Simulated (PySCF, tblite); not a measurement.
# C3H15GeN3Si: geometry, infrared bands and NMR shifts

What infrared bands and NMR shifts should C3H15GeN3Si (`C[NH][GeH2][NH][Si@@H](C)NC`) show?

Computed with tblite 0.8.0 and PySCF 2.14.0, with density-fitted response routines of our own, on a single molecule in the gas phase. Atoms are numbered from 0 throughout.

### 1 The molecule as given

23 atoms, charge 0, multiplicity 1; geometry from: force field or distance geometry start.

Bonds of the start (Å): C0–N1 1.46, N1–Ge2 1.85, Ge2–N3 1.87, N3–Si4 1.79, Si4–C5 1.87, Si4–N6 1.76, N6–C7 1.43, C0–H8 1.12, C0–H9 1.10, C0–H10 1.11, N1–H11 1.04, Ge2–H12 1.55, Ge2–H13 1.54, N3–H14 1.06, Si4–H15 1.45, C5–H16 1.12, C5–H17 1.12, C5–H18 1.09, N6–H19 1.03, C7–H20 1.10, C7–H21 1.12, C7–H22 1.11.

### 2 Relaxing the molecule with GFN2-xTB

What the job is given:

```
{"job": {"kind": "relax", "xc": "GFN2-xTB", "basis": "xTB"}, "charge": 0, "multiplicity": 1}
C      3.844700     0.886000    -0.544800
N      2.744900     1.126900     0.392300
Ge     1.609600    -0.331800     0.255500
N     -0.063200     0.110400     0.968000
Si    -1.287600    -0.512600    -0.179300
C     -1.396400    -2.358600     0.117000
N     -2.806600     0.329500     0.114100
C     -2.914300     1.637300    -0.450200
H      3.494600     0.078600    -1.231600
H      4.723200     0.497700    -0.016600
H      4.054300     1.801900    -1.128100
H      2.233900     2.012800     0.185500
H      1.371500    -0.562600    -1.261500
H      2.199200    -1.625200     0.860000
H     -0.222400    -0.399800     1.884200
H     -0.744700    -0.325000    -1.515400
H     -2.293100    -2.554300     0.752000
H     -0.455600    -2.695400     0.632400
H     -1.513700    -2.857600    -0.846400
H     -3.651500    -0.256800     0.072700
H     -2.698900     1.700500    -1.523800
H     -3.969400     1.990300    -0.289900
H     -2.263300     2.334800     0.123200
```

Launch:

```bash
$ OMP_NUM_THREADS=1 python probes_run.py task.json out
```

One launch serves the whole session: the jobs run in the order shown.

Output:

```text
step      E/eV     max force
  0    -720.77721    1.794
  1    -721.00936    0.749
  2    -721.09795    0.562
  3    -721.16082    0.590
  4    -721.19715    0.436
  5    -721.22581    0.439
  6    -721.25350    0.494
  7    -721.28395    0.463
  8    -721.31489    0.480
  9    -721.34109    0.350
 10    -721.36445    0.361
 11    -721.38908    0.420
 12    -721.41453    0.495
 13    -721.43684    0.390
 14    -721.45493    0.288
 15    -721.47244    0.428
 16    -721.49047    0.433
 17    -721.50803    0.473
 18    -721.52632    0.357
 19    -721.54375    0.373
 20    -721.55967    0.396
 21    -721.56695    0.775
 22    -721.58323    0.348
 23    -721.59215    0.243
 24    -721.61039    0.258
 25    -721.61733    0.238
 26    -721.63073    0.176
 27    -721.63701    0.152
 28    -721.64597    0.219
 29    -721.65386    0.221
 30    -721.66066    0.186
 31    -721.66521    0.206
 32    -721.66956    0.223
 33    -721.67467    0.210
 34    -721.68053    0.203
 35    -721.68589    0.164
 36    -721.69034    0.130
 37    -721.69417    0.135
 38    -721.69749    0.115
 39    -721.70025    0.110
 40    -721.70234    0.089
 41    -721.70415    0.110
 42    -721.70608    0.108
 43    -721.70864    0.132
 44    -721.71240    0.152
 45    -721.71731    0.163
 46    -721.72246    0.184
 47    -721.72694    0.185
 48    -721.73042    0.163
 49    -721.73363    0.204
 50    -721.73678    0.139
 51    -721.74031    0.142
 52    -721.74301    0.165
 53    -721.74657    0.178
 54    -721.75127    0.154
 55    -721.75408    0.103
 56    -721.75573    0.098
 57    -721.75711    0.171
 58    -721.75908    0.165
 59    -721.76330    0.175
 60    -721.76728    0.153
 61    -721.77115    0.159
 62    -721.77566    0.146
 63    -721.78070    0.199
 64    -721.78589    0.232
 65    -721.78781    0.260
 66    -721.79411    0.177
 67    -721.79750    0.148
 68    -721.80644    0.216
 69    -721.81086    0.244
 70    -721.81871    0.197
 71    -721.82442    0.182
 72    -721.82869    0.162
 73    -721.83092    0.250
 74    -721.83499    0.144
 75    -721.83856    0.090
 76    -721.84107    0.100
 77    -721.84421    0.149
 78    -721.84745    0.126
 79    -721.84941    0.077
 80    -721.85053    0.070
 81    -721.85148    0.070
 82    -721.85268    0.080
 83    -721.85414    0.089
 84    -721.85575    0.085
 85    -721.85748    0.079
 86    -721.85918    0.074
 87    -721.86098    0.093
 88    -721.86255    0.073
 89    -721.86416    0.069
 90    -721.86524    0.075
 91    -721.86669    0.092
 92    -721.86807    0.083
 93    -721.86956    0.068
 94    -721.87074    0.076
 95    -721.87166    0.054
 96    -721.87249    0.066
 97    -721.87326    0.054
 98    -721.87388    0.048
 99    -721.87440    0.052
100    -721.87490    0.059
101    -721.87549    0.064
102    -721.87614    0.057
103    -721.87670    0.058
104    -721.87709    0.049
105    -721.87737    0.034
106    -721.87760    0.034
107    -721.87788    0.035
108    -721.87814    0.027
109    -721.87833    0.031
110    -721.87849    0.028
111    -721.87865    0.022
112    -721.87883    0.026
113    -721.87898    0.022
114    -721.87908    0.020
115    -721.87916    0.019
116    -721.87928    0.024
117    -721.87944    0.025
118    -721.87961    0.026
119    -721.87975    0.024
120    -721.87985    0.021
121    -721.87995    0.018
122    -721.88006    0.023
123    -721.88015    0.020
124    -721.88022    0.020
125    -721.88029    0.020
126    -721.88037    0.022
127    -721.88049    0.029
128    -721.88064    0.030
129    -721.88083    0.033
130    -721.88101    0.030
131    -721.88118    0.033
132    -721.88133    0.027
133    -721.88151    0.031
134    -721.88178    0.043
135    -721.88217    0.058
136    -721.88269    0.062
137    -721.88327    0.050
138    -721.88385    0.042
139    -721.88438    0.049
140    -721.88491    0.050
141    -721.88529    0.065
142    -721.88558    0.065
143    -721.88601    0.054
144    -721.88650    0.047
145    -721.88697    0.057
146    -721.88771    0.058
147    -721.88853    0.058
148    -721.88931    0.059
149    -721.88950    0.099
150    -721.89010    0.047
151    -721.89042    0.033
152    -721.89088    0.034
153    -721.89106    0.037
154    -721.89125    0.030
155    -721.89142    0.024
156    -721.89156    0.020
157    -721.89165    0.019
158    -721.89172    0.019
159    -721.89178    0.021
160    -721.89183    0.018
161    -721.89189    0.015
162    -721.89196    0.021
163    -721.89204    0.022
164    -721.89214    0.021
165    -721.89227    0.025
166    -721.89245    0.033
167    -721.89269    0.044
168    -721.89303    0.044
169    -721.89340    0.033
170    -721.89374    0.037
171    -721.89403    0.033
172    -721.89427    0.040
173    -721.89452    0.043
174    -721.89479    0.047
175    -721.89511    0.050
176    -721.89547    0.038
177    -721.89571    0.038
178    -721.89595    0.033
179    -721.89625    0.034
180    -721.89651    0.036
181    -721.89676    0.033
182    -721.89697    0.028
183    -721.89717    0.034
184    -721.89740    0.036
185    -721.89767    0.035
186    -721.89786    0.049
187    -721.89812    0.038
188    -721.89828    0.028
189    -721.89843    0.022
190    -721.89852    0.022
191    -721.89866    0.026
192    -721.89875    0.019
193    -721.89882    0.013
194    -721.89887    0.016
195    -721.89893    0.019
196    -721.89901    0.025
197    -721.89910    0.022
198    -721.89916    0.015
199    -721.89919    0.009
```

Hardware: 1 thread of Arm Neoverse V1, shared host.

The steps of the relaxation: (not every step is listed)

```csv
step,energy from step 0 (eV),largest force (eV/Å)
0,0.0000,1.7936
1,-0.2322,0.7495
2,-0.3207,0.5623
3,-0.3836,0.5904
4,-0.4199,0.4365
5,-0.4486,0.4386
6,-0.4763,0.4943
7,-0.5067,0.4632
8,-0.5377,0.4801
26,-0.8535,0.1760
44,-0.9352,0.1520
62,-0.9985,0.1462
80,-1.0733,0.0700
98,-1.0967,0.0477
116,-1.1021,0.0240
134,-1.1046,0.0435
152,-1.1137,0.0338
170,-1.1165,0.0372
188,-1.1211,0.0285
194,-1.1217,0.0158
195,-1.1217,0.0191
196,-1.1218,0.0252
197,-1.1219,0.0223
198,-1.1220,0.0146
199,-1.1220,0.0093
```

Distances of close pairs at the start and the end, largest changes first:

```csv
bond,before (Å),after (Å),change (Å)
Ge2–N3,1.871,1.807,-0.064
N3–Si4,1.790,1.736,-0.054
N3–H14,1.061,1.008,-0.052
Si4–N6,1.761,1.722,-0.039
C5–H17,1.124,1.086,-0.039
Ge2–H12,1.553,1.515,-0.038
N1–Ge2,1.853,1.817,-0.037
Ge2–H13,1.545,1.512,-0.033
```

The final coordinates are the input of the step that follows.

### 3 Infrared spectrum with GFN2-xTB

What the job is given:

```
{"job": {"kind": "ir", "xc": "GFN2-xTB", "basis": "xTB"}, "charge": 0, "multiplicity": 1}
C      4.152705     0.954414    -0.014405
N      2.704918     1.042415    -0.067638
Ge     1.633268    -0.411054    -0.264401
N     -0.047221     0.238306    -0.123878
Si    -1.476828    -0.666376    -0.511913
C     -1.512917    -2.392206     0.268635
N     -2.787299     0.212349     0.178583
C     -3.105867     1.569080    -0.197840
H      4.621513     0.865474    -1.000656
H      4.422616     0.075262     0.568736
H      4.559609     1.837736     0.482816
H      2.415996     1.850049    -0.604501
H      1.686638    -1.156192    -1.582423
H      2.054645    -1.359221     0.835336
H     -0.167282     0.919027     0.610462
H     -1.471707    -0.779357    -1.983004
H     -1.602766    -2.343784     1.349434
H     -0.586460    -2.908737     0.036960
H     -2.332858    -2.994116    -0.107937
H     -3.622663    -0.317005     0.375374
H     -3.741866     1.618702    -1.088182
H     -3.620435     2.075420     0.622066
H     -2.180490     2.096801    -0.412429
```

Output:

```text
mode    cm-1     km/mol
  1      27.8      0.34
  2      38.2      0.31
  3      59.1      0.33
  4      88.5      0.23
  5      98.7      1.26
  6     117.2      0.40
  7     124.9      0.45
  8     132.7      0.73
  9     162.7      2.41
 10     175.0      2.26
 11     199.5      7.75
 12     248.2     14.67
 13     272.1     11.53
 14     313.7     10.80
 15     392.0     93.37
 16     477.5    104.41
 17     507.7    107.53
 18     542.2     91.57
 19     574.2     25.02
 20     604.0    239.89
 21     631.9     46.67
 22     650.5    108.19
 23     690.5    181.74
 24     716.6    126.47
 25     750.1    101.05
 26     780.7     20.28
 27     815.9     64.02
 28     835.5    106.25
 29     861.1    205.16
 30     912.0    376.60
 31    1047.5     48.31
 32    1064.1     32.49
 33    1101.9     83.79
 34    1111.0      4.45
 35    1116.0    141.43
 36    1124.8    123.21
 37    1159.0    103.29
 38    1324.5     37.84
 39    1367.8     83.03
 40    1372.9      6.03
 41    1417.4      1.45
 42    1420.4      4.20
 43    1490.0      2.73
 44    1490.2      1.44
 45    1491.5      2.11
 46    1494.7      0.07
 47    1503.5      2.63
 48    1504.2      1.79
 49    1866.1    312.18
 50    1898.6    511.26
 51    2142.6    352.58
 52    2901.7     77.94
 53    2909.9     79.12
 54    2963.1     65.09
 55    2964.1     69.35
 56    3008.7     31.40
 57    3039.5     22.20
 58    3040.4     45.51
 59    3041.9     23.32
 60    3051.5     43.66
 61    3390.8     10.02
 62    3443.1      0.78
 63    3453.8      6.10
```

The strongest bands and the atoms that carry them (share of the mass-weighted mode):

```csv
cm⁻¹,km/mol,atoms
604,239.9,"N3 26 %, H13 21 %, Ge2 15 %, H11 13 %"
690,181.7,H15 61 %
861,205.2,"Si4 25 %, H17 24 %, C5 11 %"
912,376.6,"N3 41 %, Si4 29 %, H14 15 %"
1116,141.4,"H8 25 %, C0 19 %, H10 17 %, H14 17 %"
1866,312.2,H12 89 %
1899,511.3,H13 89 %
2143,352.6,H15 97 %
```

### 4 Nuclear shieldings: PBE0/pcSseg-1

Same as in step 3 but for these lines:

```diff
@@ -1,2 +1,2 @@
-{"job": {"kind": "ir", "xc": "GFN2-xTB", "basis": "xTB"}, "charge": 0, "multiplicity": 1}
+{"job": {"kind": "nmr", "xc": "PBE0", "basis": "pcSseg-1"}, "charge": 0, "multiplicity": 1}
 C      4.152705     0.954414    -0.014405
```

Level: GIAO PBE0/pcSseg-1 NMR shielding, non-relativistic, gas phase.

Output:

```text
coarse grid: 81808 points
cycle   1  E = -2653.0294004534  dE = -3.654e-02  |g| = 1.083e+00  |ddm| = 4.275e+00
cycle   2  E = -2652.9174951368  dE =  1.119e-01  |g| = 1.276e+00  |ddm| = 1.554e+00
cycle   3  E = -2653.1674462066  dE = -2.500e-01  |g| = 1.650e-01  |ddm| = 1.063e+00
cycle   4  E = -2653.1727916031  dE = -5.345e-03  |g| = 6.017e-02  |ddm| = 1.750e-01
cycle   5  E = -2653.1734477905  dE = -6.562e-04  |g| = 8.915e-03  |ddm| = 5.096e-02
cycle   6  E = -2653.1734638399  dE = -1.605e-05  |g| = 3.617e-03  |ddm| = 1.154e-02
cycle   7  E = -2653.1734663912  dE = -2.551e-06  |g| = 9.223e-04  |ddm| = 3.316e-03
final grid: 172144 points
cycle   8  E = -2653.1733791602  dE =  6.469e-08  |g| = 1.281e-03  |ddm| = 2.509e-03
cycle   9  E = -2653.1733786708  dE =  4.894e-07  |g| = 2.004e-03  |ddm| = 2.506e-03
cycle  10  E = -2653.1733795031  dE = -8.324e-07  |g| = 1.118e-04  |ddm| = 1.553e-03
cycle  11  E = -2653.1733795062  dE = -3.007e-09  |g| = 2.525e-05  |ddm| = 1.216e-04
cycle  12  E = -2653.1733795062  dE = -8.731e-11  |g| = 3.877e-06  |ddm| = 1.951e-05
converged SCF energy = -2653.1733795062

GIAO shielding tensors (ppm)
atom      isotropic    diamagn.    paramagn.     s11        s22        s33       span
  0 C      153.645     238.070     -84.425    127.910    145.662    187.363     59.453
  1 N      249.677     327.956     -78.279    201.358    254.312    293.362     92.003
  2 Ge    1366.244    2759.169   -1392.925   1280.391   1326.926   1491.414    211.023
  3 N      246.441     333.562     -87.121    202.564    254.309    282.451     79.888
  4 Si     366.774     883.061    -516.286    330.378    367.042    402.903     72.525
  5 C      185.112     257.850     -72.738    179.171    180.853    195.314     16.143
  6 N      239.129     322.583     -83.455    208.758    240.221    268.406     59.648
  7 C      156.192     242.846     -86.654    131.758    149.701    187.118     55.360
  8 H       28.833      25.448       3.385     23.094     26.619     36.784     13.690
  9 H       29.135      27.200       1.935     24.540     27.229     35.637     11.097
 10 H       28.705      25.658       3.048     23.107     26.360     36.649     13.542
 11 H       32.112      36.539      -4.427     21.399     32.578     42.358     20.959
 12 H       26.539      31.691      -5.153     19.653     22.431     37.532     17.880
 13 H       26.751      32.067      -5.316     19.689     22.746     37.818     18.129
 14 H       31.911      38.598      -6.687     22.222     31.426     42.085     19.863
 15 H       26.453      31.877      -5.424     22.944     24.890     31.525      8.581
 16 H       31.660      33.420      -1.760     28.363     29.039     37.577      9.214
 17 H       31.742      33.772      -2.030     26.553     31.377     37.296     10.743
 18 H       31.889      30.136       1.754     27.509     28.849     39.310     11.801
 19 H       31.795      32.106      -0.311     22.022     31.426     41.937     19.915
 20 H       28.872      27.328       1.544     23.450     26.512     36.654     13.204
 21 H       28.887      27.943       0.944     23.858     26.447     36.356     12.498
 22 H       28.963      31.157      -2.193     23.502     29.722     33.666     10.164
```

Run time: 67 s. Hardware: 1 thread of Arm Neoverse V1, shared host; peak memory 1.1 GiB.

The references, computed at this level on geometries of the same kind, shield at (ppm): ¹H TMS 31.72, ¹³C TMS 186.9, ²⁹Si TMS 349.2, ¹⁵N NH3 267.7, ⁷³Ge GeMe4 1331. Their shielding less the atom's gives the shift. The references are single molecules in the gas phase, so shifts against H2O, NH3, PH3, H3PO4 or CFCl3 are not on the usual liquid scales and can be off by tens of ppm. Atoms listed in one row are averaged.

```csv
atoms,environment,σ (ppm),δ (ppm)
C0,methyl carbon bonded to N,153.6,33.3
C7,methyl carbon bonded to N,156.2,30.7
C5,methyl carbon bonded to Si,185.1,1.8
H15,"hydrogen on a silicon bonded to C, 2 N",26.45,5.26
H12,hydrogen on a germanium bonded to 2 N,26.54,5.18
H13,hydrogen on a germanium bonded to 2 N,26.75,4.97
"H8, H9, H10",hydrogen on a methyl carbon bonded to N,28.89,2.83
"H20, H21, H22",hydrogen on a methyl carbon bonded to N,28.91,2.81
"H16, H17, H18",hydrogen on a methyl carbon bonded to Si,31.76,-0.05
H19,"hydrogen on a nitrogen bonded to C, Si",31.79,-0.08
H14,"hydrogen on a nitrogen bonded to Ge, Si",31.91,-0.19
H11,"hydrogen on a nitrogen bonded to C, Ge",32.11,-0.39
N6,"nitrogen bonded to C, Si, H",239.1,28.6
N3,"nitrogen bonded to Ge, Si, H",246.4,21.3
N1,"nitrogen bonded to C, Ge, H",249.7,18.1
Ge2,"germanium bonded to 2 N, 2 H",1366,-35
Si4,"silicon bonded to C, 2 N, H",366.8,-17.6
```

Charges from the same density, by scheme (e):

```csv
atoms,Mulliken,IAO,Hirshfeld,ESP fit
C0,-0.09,-0.30,-0.08,-0.08
N1,-0.75,-0.65,-0.26,-0.68
Ge2,0.79,0.88,0.41,0.65
N3,-0.89,-0.92,-0.34,-0.86
Si4,0.99,1.15,0.40,0.94
C5,-0.66,-0.75,-0.22,-0.90
N6,-0.69,-0.68,-0.25,-0.75
C7,-0.10,-0.30,-0.07,-0.05
```

Mayer bond orders: C0–N1 0.97, N1–Ge2 0.90, Ge2–N3 0.90, N3–Si4 0.94, Si4–C5 0.92, Si4–N6 1.01, N6–C7 0.97.

### 5 What came out

```
                                                              quantity                                                         value
                             strongest single infrared mode (GFN2-xTB)                                         1899 cm⁻¹, 511 km/mol
                                          zero-point energy (GFN2-xTB)                                                113.7 kcal/mol
                                ¹³C shifts against TMS (PBE0/pcSseg-1)                                           33.3, 30.7, 1.8 ppm
¹H shifts against TMS (PBE0/pcSseg-1, means over atoms taken as alike)  5.26, 5.18, 4.97, 2.83, 2.81, -0.05, -0.08, -0.19, -0.39 ppm
                                ¹⁵N shifts against NH3 (PBE0/pcSseg-1)                                          28.6, 21.3, 18.1 ppm
                             ⁷³Ge shifts against GeMe4 (PBE0/pcSseg-1)                                                       -35 ppm
                               ²⁹Si shifts against TMS (PBE0/pcSseg-1)                                                     -17.6 ppm
```

The optimisation took 199 steps and gained 1.122 eV; among the close pairs (by a distance rule), Ge2–N3 changed most, from 1.871 to 1.807 Å. All 63 modes are real, so the xTB geometry is a minimum. The strongest single mode, at 1899 cm⁻¹, moves mainly H13. GFN2-xTB is a fitted tight-binding method: band positions and strengths are rough. Its intensities can rank the bands wrongly. At PBE0/pcSseg-1: Shielding is most anisotropic at Ge2 (span 211 ppm, paramagnetic term -1393 ppm). Spin-orbit coupling is left out, which matters for shieldings and couplings at and beside the heavy atoms.
